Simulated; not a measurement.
# CsTlSe2: a trial structure relaxed, part 3 of 3

Aim: relax CsTlSe2 from this start, MAX phase (211) type (P6_3/mmc, No. 194), and see where it ends.

DFT PBE, scalar-relativistic, plane waves, PAW. The steps go on from the part before.

## Step 4: Full relaxation

File input.yaml:

```yaml
crystal:
  lattice:
    - [4.3272256028, 0.0, 0.0]
    - [-2.1636128014, 3.7474872999, 0.0]
    - [0.0, 0.0, 16.6245479744]
  atoms:
    - { symbol: Cs, position: [0.3333333333, 0.6666666667, 0.75] }
    - { symbol: Cs, position: [0.6666666667, 0.3333333333, 0.25] }
    - { symbol: Tl, position: [0.0, 0.0, 0.5] }
    - { symbol: Tl, position: [0.0, 0.0, 0.0] }
    - { symbol: Se, position: [0.3333333333, 0.6666666667, 0.4075530067] }
    - { symbol: Se, position: [0.6666666667, 0.3333333333, 0.9075530067] }
    - { symbol: Se, position: [0.6666666667, 0.3333333333, 0.5924469933] }
    - { symbol: Se, position: [0.3333333333, 0.6666666667, 0.0924469933] }
basis:
  ecutwfc: 420
kpoints:
  mp_grid: { grid: [12, 12, 2] }
hamiltonian:
  xc: pbe
scf:
  occupations: { method: gaussian, width: 0.01 }
output:
  forces: true
  stress: true
  eigenvalues: true
relax:
  adjacent_minimum: "off"
  f_tol: 0.01
  max_steps: 80
  cell: { stress_tol: 0.05 }
```

The run is started by

```bash
> dft run input.yaml --threads 1 --pin off --max-ram 2560MiB --backend cpu --events-out ev --progress --plain --runs-dir out
```

The log of the run:

```text
Warning: RAYON_NUM_THREADS=1 ignored (pool sized by the plan → 1); use --threads N
Engine: dft, aarch64-unknown-linux-gnu
Pseudopotentials: kind: paw
Pseudopotential: Cs, paw, valence charge 9, recommended cutoff 420 eV (normal), Cs.paw
Pseudopotential: Tl, paw, valence charge 13, recommended cutoff 420 eV (normal), Tl.paw
Pseudopotential: Se, paw, valence charge 16, recommended cutoff 420 eV (normal), Se.paw
Functional definition: PBE
  parameter kappa = 0.804
  parameter beta = 0.06672455060314922
  exchange = pbe_x(kappa = kappa, mu = beta*pi^2/3)
  correlation = pbe_c(beta = beta)
Crystal: 8 atoms, lattice volume = 269.587 Å³
Basis set: ecut = 420 eV, 5257 PW (Γ), exchange–correlation on 60×60×240 points (8 copies of the dense FFT grid, shifted against one another)
Bands: 65, of which v1, the nominal top of the filled ones, is band 54 counted from 1 (53 counted from 0)
Symmetry: 24 space group operations
Space group: P63/mmc (ITA 194), of the structure as read, at distance tolerance 6.5e-5 Å
k-points: 38 of 288
Non-local potential: Cs, projectors of the file, l = 0: 3, l = 1: 2, l = 2: 2, l = 3: 2
Non-local potential: Tl, projectors of the file, l = 0: 2, l = 1: 2, l = 2: 2, l = 3: 1
Non-local potential: Se, projectors of the file, l = 0: 2, l = 1: 2, l = 2: 3, l = 3: 1
PAW form: soft (Blöchl's): semilocal exchange-correlation on the pseudo side does not see the compensation charge
PAW one-centre angular grid: Cs, 194 points (default); XC on 64 Gauss nodes
PAW one-centre angular grid: Tl, 590 points (default); XC on 64 Gauss nodes
PAW one-centre angular grid: Se, 590 points (default); XC on 64 Gauss nodes
Initial density: superposition of atomic densities (neutral atoms: chi_scale 0, normalization atom), corrected by the library's trained network
Initial wavefunctions: pseudopotential atomic-orbital guess
Functional: x = pbe(κ = 0.804, μ = 0.2195149727645171), c = pbe(β = 0.06672455060314922)
SCF iter   1: F=—  HF=-56110.436053 eV  |F-HF|=—  |Δ(HF+E_count)|=         —  Δρ=1.43e-3  dr2=7.87e-3  ethr=1.77e-3  ⟨swp⟩=7.4  Hψ=9938  notcnv=0  defer=7
preconditioner: auto → Resta (q_TF=auto, 2.342 Å⁻¹)  ε∞=3.7  [insulator: Δε(μ)=0.290 eV  Ē_g=11.097 eV  σ=0.010 eV  W_gap=1.00  n_scr=66 (ndim 8)  ℏωp=18.1 eV  f_vac=0.064  D(μ)=0.00/eV (n_scr^D=0)  ε∞_Penn≈3.7]
SCF iter   2: F=—  HF=-56110.432293 eV  |F-HF|=—  |Δ(HF+E_count)|=   3.76e-3  Δρ=6.93e-4  dr2=1.27e-3  ethr=7.29e-6  ⟨swp⟩=2.6  Hψ=4391  notcnv=0  defer=197
SCF iter   3: F=—  HF=-56110.432618 eV  |F-HF|=—  |Δ(HF+E_count)|=   3.26e-4  Δρ=2.03e-4  dr2=2.04e-4  ethr=1.18e-6  ⟨swp⟩=2.0  Hψ=3723  notcnv=0  defer=197
SCF iter   4: F=—  HF=-56110.432659 eV  |F-HF|=—  |Δ(HF+E_count)|=   4.10e-5  Δρ=7.19e-5  dr2=3.37e-5  ethr=1.89e-7  ⟨swp⟩=2.1  Hψ=3906  notcnv=0  defer=197
SCF iter   5: F=—  HF=-56110.432781 eV  |F-HF|=—  |Δ(HF+E_count)|=   1.22e-4  Δρ=2.36e-5  dr2=2.50e-6  ethr=3.12e-8  ⟨swp⟩=2.1  Hψ=3505  notcnv=0  defer=197
SCF iter   6: F=—  HF=-56110.432784 eV  |F-HF|=—  |Δ(HF+E_count)|=   2.19e-6  Δρ=8.33e-6  dr2=3.15e-7  ethr=2.31e-9  ⟨swp⟩=2.0  Hψ=4325  notcnv=0  defer=197
SCF iter   7: F=-56110.432784 eV  HF=-56110.432784 eV  |F-HF|=3.94e-8  |Δ(HF+E_count)|=   5.18e-7  Δρ=2.10e-6  dr2=1.76e-8  ethr=9.26e-11  ⟨swp⟩=9.9  Hψ=10955  notcnv=0
SCF 1 converged in 7 iterations: F = -56110.432784 eV  dr2 = 1.76e-8
relax step   1: F+E_penalty+E_count = -56110.43278422 eV  Δ(F+E_penalty+E_count) = +0.000e0 eV  max|allowed force component| = 1.219e-2 eV/Å  Δτ_max = 0.0000 Å  P = -0.034 GPa  Ω = 269.587 Å³  (7 SCF iters, dr2 threshold 1.00e-7 eV, accepted)
Crystal: 8 atoms, lattice volume = 269.268 Å³
Basis set: ecut = 420 eV, 5233 PW (Γ), exchange–correlation on 60×60×240 points (8 copies of the dense FFT grid, shifted against one another)
Initial density: handed on by an earlier stage of this run
Initial wavefunctions: those handed on with the density
iter 1 solved again at ethr=1.17e-7 eV; its pass at ethr=3.10e-3 eV (dr2=1.26e-4 eV) is discarded
SCF iter   1: F=—  HF=-56110.432876 eV  |F-HF|=—  |Δ(HF+E_count)|=         —  Δρ=2.41e-4  dr2=1.23e-4  ethr=1.17e-7  ⟨swp⟩=3.2  Hψ=8782  notcnv=0  defer=1
preconditioner: auto → Resta (q_TF=auto, 2.343 Å⁻¹)  ε∞=3.7  [insulator: Δε(μ)=0.262 eV  Ē_g=11.106 eV  σ=0.010 eV  W_gap=1.00  n_scr=66 (ndim 8)  ℏωp=18.1 eV  f_vac=0.066  D(μ)=0.00/eV (n_scr^D=0)  ε∞_Penn≈3.7]
SCF iter   2: F=—  HF=-56110.432838 eV  |F-HF|=—  |Δ(HF+E_count)|=   3.73e-5  Δρ=1.01e-4  dr2=1.73e-5  ethr=1.14e-7  ⟨swp⟩=2.1  Hψ=3244  notcnv=0
SCF iter   3: F=—  HF=-56110.432830 eV  |F-HF|=—  |Δ(HF+E_count)|=   8.74e-6  Δρ=1.89e-5  dr2=9.26e-7  ethr=1.60e-8  ⟨swp⟩=2.0  Hψ=4209  notcnv=0
SCF iter   4: F=—  HF=-56110.432938 eV  |F-HF|=—  |Δ(HF+E_count)|=   1.09e-4  Δρ=6.10e-6  dr2=9.19e-8  ethr=8.57e-10  ⟨swp⟩=2.0  Hψ=4522  notcnv=0
SCF iter   5: F=—  HF=-56110.432938 eV  |F-HF|=—  |Δ(HF+E_count)|=   2.11e-8  Δρ=2.43e-6  dr2=1.26e-8  ethr=8.60e-12  ⟨swp⟩=6.4  Hψ=10321  notcnv=0
SCF iter   6: F=-56110.432938 eV  HF=-56110.432938 eV  |F-HF|=2.47e-10  |Δ(HF+E_count)|=   4.42e-9  Δρ=5.72e-7  dr2=1.44e-9  ethr=8.60e-12  ⟨swp⟩=4.0  Hψ=7107  notcnv=0
SCF 2 converged in 6 iterations: F = -56110.432938 eV  dr2 = 1.44e-9
relax step   2: F+E_penalty+E_count = -56110.43293807 eV  Δ(F+E_penalty+E_count) = -1.538e-4 eV  max|allowed force component| = 3.087e-3 eV/Å  Δτ_max = 0.0033 Å  P = -0.020 GPa  Ω = 269.268 Å³  energy of the carried Pulay correction = +3.193e-5 eV  (6 SCF iters, dr2 threshold 9.29e-9 eV, accepted)
Initial wavefunctions: pseudopotential atomic-orbital guess (no wavefunctions were taken with the density)
iter 1 solved again at ethr=1.96e-7 eV; its pass at ethr=3.10e-3 eV (dr2=2.12e-4 eV) is discarded
SCF iter   1: F=—  HF=-56110.432796 eV  |F-HF|=—  |Δ(HF+E_count)|=         —  Δρ=1.39e-6  dr2=2.36e-9  ethr=1.96e-7  ⟨swp⟩=3.8  Hψ=16685  notcnv=0
eigensolver tolerance schedule: the retry pair's looser diagonalisation over-reported the residual by 89864.51 of it (diagonalisation noise at an unbounded share of the residual, at the tolerance the schedule requests for it); recorded, not acted on — ethr = c·dr2/N_el stays at c = 1.0e-1
preconditioner: auto → Resta (q_TF=auto, 2.343 Å⁻¹)  ε∞=3.7  [insulator: Δε(μ)=0.264 eV  Ē_g=11.106 eV  σ=0.010 eV  W_gap=1.00  n_scr=66 (ndim 8)  ℏωp=18.1 eV  f_vac=0.066  D(μ)=0.00/eV (n_scr^D=0)  ε∞_Penn≈3.7]
SCF iter   2: F=—  HF=-56110.432903 eV  |F-HF|=—  |Δ(HF+E_count)|=   1.07e-4  Δρ=7.55e-7  dr2=6.99e-10  ethr=2.18e-12  ⟨swp⟩=3.1  Hψ=6501  notcnv=0
SCF iter   3: F=—  HF=-56110.432903 eV  |F-HF|=—  |Δ(HF+E_count)|=  7.49e-10  Δρ=1.95e-7  dr2=1.26e-10  ethr=1.00e-12  ⟨swp⟩=2.0  Hψ=3506  notcnv=0
SCF iter   4: F=-56110.432903 eV  HF=-56110.432903 eV  |F-HF|=2.18e-11  |Δ(HF+E_count)|=  1.24e-10  Δρ=6.65e-8  dr2=2.72e-11  ethr=1.00e-12  ⟨swp⟩=5.1  Hψ=8393  notcnv=0
SCF 3 converged in 4 iterations: F = -56110.432903 eV  dr2 = 2.72e-11
relax step   3: F+E_penalty+E_count = -56110.43290260 eV  Δ(F+E_penalty+E_count) = +3.547e-5 eV  max|allowed force component| = 3.109e-3 eV/Å  Δτ_max = 0.0000 Å  P = -0.020 GPa  Ω = 269.268 Å³  stress off target by 3.71e-2 GPa  SCF on the basis re-selected at this cell (its energy is not comparable with the rows above)  (4 SCF iters)
basis re-selected at this cell: Δ(F+E_penalty+E_count) = +3.547e-5 eV, ΔP = +0.000 GPa vs the last step (what re-selecting the basis moved, of the pressure what is left beyond the Pulay correction that the steps carried, after the strain that the cell walked since its last selection, with what the two solves' SCF thresholds leave and, on support functions, any second-order correction that the steps lacked; it is no measure of the basis error at this ecutwfc). This SCF's stress stands 3.71e-2 GPa from its target on what of the cell is left free (relax.cell.stress_tol is 5.00e-2 GPa) and its largest allowed force component is 3.11e-3 eV/Å (relax.f_tol is 1.00e-2 eV/Å): within both
SCF converged after 4 iterations
Free energy (F): -56110.432903 eV
Harris-Foulkes:  -56110.432903 eV  (|F-HF|=2.18e-11)
Internal energy: -56110.432903 eV  (E = F + TS)
E sigma→0 (E₀):  -56110.432903 eV
Fermi energy:    6.354415 eV
--- Per-component energies (eV) ---
  E_band       = -1701.029743
  E_kinetic    = 1432.825964
  E_local      = -14973.999457  (includes V_loc(G=0)·N_el)
  E_nonlocal   = -1687.045075
  E_hartree    = 7090.519928
  E_xc         = -1221.875279
  E_vxc        = -924.198012  (∫ρ·V_xc dr)
  E_paw        = -38118.981759  (= ΣΔE_a)
  E_vpaw       = 270.349371  (= ΣTr[D̂ρ^β])
  E_aug_tail   = -0.002322  (compensation charges beyond the density's cutoff)
  E_ewald      = -8631.874903
  E_smearing   = -0.000000  (= −TS)
  E_closure    = 0.000000  (closes the sum)
  Σ components = -56110.432903   (vs F -56110.432903, Δ=0.00e0)
--- Forces (eV/Å), atoms counted from 1 ---
  atom   1  Cs    -0.00000000     0.00000000    -0.00000000
  atom   2  Cs     0.00000000    -0.00000000     0.00000000
  atom   3  Tl     0.00000000     0.00000000     0.00000000
  atom   4  Tl    -0.00000000     0.00000000     0.00000000
  atom   5  Se     0.00000000     0.00000000     0.00310924
  atom   6  Se     0.00000000    -0.00000000     0.00310924
  atom   7  Se     0.00000000    -0.00000000    -0.00310924
  atom   8  Se     0.00000000     0.00000000    -0.00310924
  max |Σ_I F_I| component: 2.31e-18 eV/Å
--- Stress (GPa, compression-positive) ---
       -0.011295       0.000000       0.000000
        0.000000      -0.011295      -0.000000
        0.000000      -0.000000      -0.037123
  P = ⅓ Tr σ = -0.0199 GPa (-0.199 kbar)
--- Band table (eV; the first three rows and the last of 38) ---
  k-point 0: bands = ["-40.0236", "-40.0236", "-40.0236", "-40.0236", "-40.0236", "-40.0236", "-40.0236", "-40.0236", "-39.9816", "-39.9816", "-39.9816", "-39.9816", "-39.9814", "-39.9814", "-39.9814", "-39.9814", "-39.9661", "-39.9661", "-39.9661", "-39.9661", "-15.0647", "-15.0647", "-5.8967", "-5.8210", "-5.1761", "-5.0509", "-4.3133", "-4.3133", "-4.3132", "-4.3132", "-4.2383", "-4.2308", "-4.1886", "-4.1886", "-4.1886", "-4.1886", "-1.7921", "-1.6788", "-1.5715", "-1.5715", "-1.5713", "-1.5713", "1.7064", "1.9154", "5.2847", "5.7714", "5.7714", "5.7722", "5.7722", "6.0721", "6.1248", "6.1248", "6.1337", "6.1337", "6.4859", "7.2837", "9.2569", "9.5709", "9.5812", "9.6840", "11.2147", "11.2147", "11.4073", "11.4073", "11.6883"]
  k-point 1: bands = ["-40.0236", "-40.0236", "-40.0236", "-40.0236", "-40.0236", "-40.0236", "-40.0236", "-40.0236", "-39.9816", "-39.9816", "-39.9816", "-39.9816", "-39.9814", "-39.9814", "-39.9814", "-39.9814", "-39.9661", "-39.9661", "-39.9661", "-39.9661", "-15.0647", "-15.0647", "-5.8616", "-5.8616", "-5.1112", "-5.1112", "-4.3133", "-4.3133", "-4.3133", "-4.3133", "-4.2343", "-4.2343", "-4.1886", "-4.1886", "-4.1886", "-4.1886", "-1.7359", "-1.7359", "-1.5714", "-1.5714", "-1.5714", "-1.5714", "1.8088", "1.8088", "5.5737", "5.5737", "5.7718", "5.7718", "5.7718", "5.7718", "6.1293", "6.1293", "6.1293", "6.1293", "6.9871", "6.9871", "9.3987", "9.3987", "9.6445", "9.6445", "11.3076", "11.3076", "11.3076", "11.3076", "11.7818"]
  k-point 2: bands = ["-40.0236", "-40.0236", "-40.0236", "-40.0236", "-40.0236", "-40.0236", "-40.0236", "-40.0236", "-39.9816", "-39.9816", "-39.9816", "-39.9816", "-39.9814", "-39.9814", "-39.9814", "-39.9814", "-39.9661", "-39.9661", "-39.9661", "-39.9661", "-15.0590", "-15.0589", "-5.8584", "-5.7872", "-5.2154", "-5.1128", "-4.3091", "-4.3091", "-4.2564", "-4.2435", "-4.2346", "-4.2280", "-4.1875", "-4.1874", "-4.1829", "-4.1802", "-1.7839", "-1.6782", "-1.6350", "-1.6290", "-1.5854", "-1.5853", "1.6791", "1.8381", "5.2706", "5.3987", "5.5214", "5.6487", "5.6621", "5.9112", "5.9632", "6.0694", "6.1510", "6.1698", "6.9179", "7.3726", "9.5570", "9.6522", "9.7381", "9.8129", "11.0252", "11.3053", "11.3391", "11.4387", "11.5658"]
  k-point 37: bands = ["-40.0236", "-40.0236", "-40.0235", "-40.0235", "-40.0235", "-40.0235", "-40.0235", "-40.0235", "-39.9816", "-39.9816", "-39.9815", "-39.9815", "-39.9815", "-39.9815", "-39.9814", "-39.9814", "-39.9661", "-39.9661", "-39.9661", "-39.9661", "-14.9660", "-14.9660", "-5.4419", "-5.4419", "-5.4081", "-5.4081", "-4.1900", "-4.1900", "-4.1891", "-4.1891", "-4.1801", "-4.1801", "-3.8048", "-3.8048", "-3.7583", "-3.7583", "-2.1772", "-2.1772", "-2.0688", "-2.0688", "-1.7545", "-1.7545", "0.6609", "0.6609", "3.8415", "3.8415", "4.0629", "4.0629", "4.3019", "4.3019", "5.7024", "5.7024", "5.9939", "5.9939", "7.6736", "7.6736", "10.9910", "10.9910", "11.4742", "11.4742", "11.5413", "11.5413", "11.7280", "11.7280", "12.8738"]
--- Relaxed structure (2 steps of the walk, 2 accepted, 1 SCFs on fresh bases) ---
  F+E_penalty+E_count = -56110.43290260 eV   max|allowed force component| = 3.109e-3 eV/Å   (the final SCF, on the basis selected at the relaxed cell)
  cell:  # Å, volume = 269.2684 Å³
    - [4.325855514643894, 0.0, 0.0]
    - [-2.162927757321947, 3.7463007687826195, -1.4547429155023506e-37]
    - [0.0, -6.453509099212139e-37, 16.61539775446767]
  atoms:
    - { symbol: Cs, position: [0.3333333333333333, 0.6666666666666666, 0.7500000000000001] }
    - { symbol: Cs, position: [0.6666666666666666, 0.3333333333333333, 0.25] }
    - { symbol: Tl, position: [3.3088610582666224e-35, 4.01504434474407e-37, 0.5] }
    - { symbol: Tl, position: [4.375181047559828e-35, 4.015044344744071e-37, 2.8962140013565473e-36] }
    - { symbol: Se, position: [0.3333333333333333, 0.6666666666666666, 0.40735282558642616] }
    - { symbol: Se, position: [0.6666666666666666, 0.3333333333333333, 0.9073528255864264] }
    - { symbol: Se, position: [0.6666666666666666, 0.3333333333333333, 0.5926471744135738] }
    - { symbol: Se, position: [0.3333333333333333, 0.6666666666666666, 0.09264717441357388] }
```

Run time: 98 s. Hardware: 1 thread of Arm Neoverse V2, shared host; peak memory 0.81 GiB.

The steps of the relaxation:

```
step  E - E(step 1) (eV/cell)  largest force component (eV/Å)  pressure (GPa)  volume (Å³)
   1                   0.0000                          0.0122           -0.03       269.59
   2                  -0.0002                          0.0031           -0.02       269.27
   3                  -0.0001                          0.0031           -0.02       269.27
```

Step 1 is the start. Step 3 repeats the geometry before it on a plane-wave basis chosen anew for that cell, so its energy need not be comparable with the rows above.

|  | before | after | change |
| --- | --- | --- | --- |
| a (Å) | 4.327 | 4.326 | 0.0 % |
| b (Å) | 4.327 | 4.326 | 0.0 % |
| c (Å) | 16.625 | 16.615 | -0.1 % |
| volume (Å³/atom) | 33.70 | 33.66 | -0.1 % |
| shortest distance (Å) | 2.933 | 2.934 | 0.0 % |
| space group (0.01 Å) | P6_3/mmc | P6_3/mmc | same |

Forces and stress were held to the start's 24 operations: a distortion of lower symmetry was not tested.

## Step 5: Variant: ecutwfc 18.4 Ry

File input.yaml:

```yaml
crystal:
  lattice:
    - [4.3258555146, 0.0, 0.0]
    - [-2.1629277573, 3.7463007688, 0.0]
    - [0.0, 0.0, 16.6153977545]
  atoms:
    - { symbol: Cs, position: [0.3333333333, 0.6666666667, 0.75] }
    - { symbol: Cs, position: [0.6666666667, 0.3333333333, 0.25] }
    - { symbol: Tl, position: [0.0, 0.0, 0.5] }
    - { symbol: Tl, position: [0.0, 0.0, 0.0] }
    - { symbol: Se, position: [0.3333333333, 0.6666666667, 0.4073528256] }
    - { symbol: Se, position: [0.6666666667, 0.3333333333, 0.9073528256] }
    - { symbol: Se, position: [0.6666666667, 0.3333333333, 0.5926471744] }
    - { symbol: Se, position: [0.3333333333, 0.6666666667, 0.0926471744] }
basis:
  ecutwfc: "18.4 Ry"
kpoints:
  mp_grid: { grid: [12, 12, 2] }
hamiltonian:
  xc: pbe
scf:
  occupations: { method: gaussian, width: 0.01 }
output:
  forces: true
  eigenvalues: true
  stress: true
```

The run is started by

```bash
> dft run input.yaml --threads 1 --pin off --max-ram 2560MiB --backend cpu --events-out ev --progress --plain --runs-dir out
```

The log of the run, shortened:

```text
Warning: basis.ecutwfc = 250.34475346308957 eV is below the records' recommended 420 eV, and the density's cutoff is lower with it unless basis.ecutrho_ratio is high enough to keep the records' density cutoff: compare with a run at a higher cutoff
Warning: RAYON_NUM_THREADS=1 ignored (pool sized by the plan → 1); use --threads N
[...]
Pseudopotentials: kind: paw
Pseudopotential: Cs, paw, valence charge 9, recommended cutoff 420 eV (normal), Cs.paw
Pseudopotential: Tl, paw, valence charge 13, recommended cutoff 420 eV (normal), Tl.paw
[...]
  atom   2  Cs     0.00000000    -0.00000000     0.00000000
  atom   3  Tl     0.00000000     0.00000000     0.00000000
  atom   4  Tl    -0.00000000    -0.00000000     0.00000000
  atom   5  Se     0.00000000     0.00000000    -0.03557907
  atom   6  Se     0.00000000    -0.00000000    -0.03557907
  atom   7  Se     0.00000000    -0.00000000     0.03557907
  atom   8  Se     0.00000000     0.00000000     0.03557907
[...]
--- Stress (GPa, compression-positive) ---
        0.129669       0.000000       0.000000
        0.000000       0.129669       0.000000
        0.000000       0.000000       0.049095
  P = ⅓ Tr σ = 0.1028 GPa (1.028 kbar)
--- Band table (eV; the first three rows and the last of 38) ---
[...]
```

It took 14 s on 1 thread of Arm Neoverse V2, shared host; peak memory 0.53 GiB.

| run | ending | energy change | pressure (GPa) | gap (eV) | force (eV/Å) | cycles | time |
| --- | --- | --- | --- | --- | --- | --- | --- |
| step 4 | converged | 0 | 0.0 | 0.26 | 0.00 | - | 98 s |
| variant | converged | +380.8 meV/atom | 0.1 | 0.25 | 0.04 | 7 | 14 s |

Changing the cutoff moves the energy by +380.8 meV/atom, and the largest force goes from 0.00 to 0.04 eV/Å. The lower cutoff gives the higher energy: the smaller basis describes the state less well. The log warns that the cutoff is under what these potentials recommend, so the shift is basis error. These settings are too coarse to quote as the system's properties.

## Step 6: Results

This closing draws on all 3 parts. Changes of volume or cell count from the first structure of part 1.

Formation energies count from the elements, computed with the same settings in runs not shown here.

```
                          quantity                                                                        value
                              cell  a = 4.326 Å, b = 4.326 Å, c = 16.615 Å, α = 90.00°, β = 90.00°, γ = 120.00°
                       space group                                                           P6_3/mmc (No. 194)
                            volume                                                                33.66 Å³/atom
                   gap on the mesh                                                                      0.26 eV
formation energy from the elements                                                               -0.536 eV/atom
```

**Reading.** The space group stayed P6_3/mmc, and from the first guess the volume went from 29.72 to 33.66 Å³/atom. With -0.54 eV/atom it lies under the elements, which doesn't yet make it stable against other compounds of them. Spin-orbit coupling is left out, which matters for the bands of Tl.

The gaps are Kohn-Sham values of a semilocal functional, not quasiparticle or optical gaps. Such gaps usually fall short of the measured ones; spin-orbit coupling, left out here, narrows gaps with Tl, so the two errors partly cancel.
